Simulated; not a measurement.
Below is the output of a Python script on the program's Python interface that makes a geometry optimisation of C₃H₈BN, SMILES CCN1BC1. Write a script that gives it. Level of theory: r2SCAN, def2-SVP basis, multiplicity 1.

```xyz
13

C    -1.0539    1.3125   -0.6128
C    -0.1429    0.6560    0.3260
N     0.6676   -0.2886   -0.4401
B     0.2427   -1.7551   -0.2489
C     1.4332   -1.1666    0.4276
H    -1.7062    2.1196   -0.0675
H    -0.5103    1.8821   -1.4215
H    -1.7492    0.6322   -1.0927
H    -0.7253    0.2078    1.1947
H     0.5187    1.4328    0.8083
H    -0.6369   -2.6192   -0.4051
H     1.3417   -0.9698    1.5549
H     2.3412   -1.4783   -0.0081
```

```console
$ python opt.py
converged              True
free_energy_ev         -5399.654133995672
reference_energy_ev    -5399.654133995672
n_frozen               0
n_occupied             [19, 19]
n_virtual              [91, 91]
pair        before    after (A)
C0-C1        1.4636   1.5194
C0-H5        1.1723   1.1003
C0-H6        1.1287   1.1010
C0-H7        1.0847   1.1011
C1-N2        1.4615   1.4328
C1-H8        1.1379   1.1077
C1-H9        1.1286   1.1077
N2-B3        1.5387   1.3504
N2-C4        1.4526   1.4708
B3-C4        1.4904   1.5725
B3-H10       1.2429   1.1950
C4-H11       1.1480   1.1036
C4-H12       1.0543   1.1036
final angle C1-C0-H5: 110.71 deg
final angle C1-C0-H6: 110.78 deg
final angle C1-C0-H7: 110.69 deg
final angle C0-C1-N2: 111.48 deg
final angle C0-C1-H8: 110.61 deg
final angle C0-C1-H9: 110.64 deg
final angle H5-C0-H6: 108.33 deg
final angle H5-C0-H7: 108.31 deg
final angle H6-C0-H7: 107.92 deg
final angle N2-C1-H8: 109.06 deg
final angle N2-C1-H9: 108.99 deg
final angle C1-N2-B3: 157.83 deg
final angle C1-N2-C4: 134.57 deg
final angle H8-C1-H9: 105.90 deg
final angle B3-N2-C4: 67.60 deg
final angle N2-B3-C4: 59.85 deg
final angle N2-B3-H10: 145.11 deg
final angle N2-C4-B3: 52.55 deg
final angle N2-C4-H11: 116.47 deg
final angle N2-C4-H12: 116.39 deg
final angle C4-B3-H10: 155.03 deg
final angle B3-C4-H11: 121.98 deg
final angle B3-C4-H12: 121.85 deg
final angle H11-C4-H12: 113.10 deg
```

One script that gives this output:

`opt.py`:
```python
"""Relax the C3H8BN molecule."""

import itertools

import dft
from ase.data import atomic_numbers, covalent_radii
import numpy as np

system = (
    dft.Crystal.molecule()
    .atom("C", [-1.0539, 1.3125, -0.6128])
    .atom("C", [-0.1429, 0.656, 0.326])
    .atom("N", [0.6676, -0.2886, -0.4401])
    .atom("B", [0.2427, -1.7551, -0.2489])
    .atom("C", [1.4332, -1.1666, 0.4276])
    .atom("H", [-1.7062, 2.1196, -0.0675])
    .atom("H", [-0.5103, 1.8821, -1.4215])
    .atom("H", [-1.7492, 0.6322, -1.0927])
    .atom("H", [-0.7253, 0.2078, 1.1947])
    .atom("H", [0.5187, 1.4328, 0.8083])
    .atom("H", [-0.6369, -2.6192, -0.4051])
    .atom("H", [1.3417, -0.9698, 1.5549])
    .atom("H", [2.3412, -1.4783, -0.0081])
)

base = (
    system.calculation()
    .basis(gaussian="def2-SVP")
    .functional("r2scan")
)
symbols = [site.symbol for site in system.cartesian_sites]
start = np.array([site.position_ang for site in system.cartesian_sites], dtype=float)
summary = base.relax(force_tolerance=0.01, max_steps=100).run().report
end = np.array(summary["positions_ang"])

for key in ("converged", "free_energy_ev", "reference_energy_ev", "n_frozen", "n_occupied", "n_virtual"):
    print(f"{key:22s} {summary[key]}")

# pairs closer than 1.2 times the sum of covalent radii, before or after
radius = [covalent_radii[atomic_numbers[s]] for s in symbols]
span = lambda where, i, j: np.linalg.norm(where[i] - where[j])
bonded = [(i, j) for i, j in itertools.combinations(range(len(symbols)), 2) if min(span(start, i, j), span(end, i, j)) < 1.2 * (radius[i] + radius[j])]
print("pair        before    after (A)")
for i, j in bonded:
    print(f"{symbols[i]}{i}-{symbols[j]}{j}".ljust(10), f"{span(start, i, j):8.4f} {span(end, i, j):8.4f}")
for first, second in list(itertools.combinations(bonded, 2)):
    shared = set(first) & set(second)
    if shared and symbols[(j := shared.pop())] != "H":
        i, k = sorted((set(first) | set(second)) - {j})
        u, v = end[i] - end[j], end[k] - end[j]
        angle = np.degrees(np.arccos(np.clip(u @ v / np.linalg.norm(u) / np.linalg.norm(v), -1, 1)))
        print(f"final angle {symbols[i]}{i}-{symbols[j]}{j}-{symbols[k]}{k}: {angle:.2f} deg")
with open("c3h8bn_opt.xyz", "w") as handle:
    handle.write(f"{len(symbols)}\nrelaxed C3H8BN\n")
    handle.writelines(f"{s:2s} {x:11.6f} {y:11.6f} {z:11.6f}\n" for s, (x, y, z) in zip(symbols, end))
```

What to keep in mind:
- Total energies depend on the basis set; only differences at equal settings carry meaning.
- The end point is the stationary point reached from this start; no frequency run checks that it is a minimum, and the basis set is modest.
- The whole script took 90 s on 1 thread of Arm Neoverse V1 (shared host), peak memory 0.24 GiB.
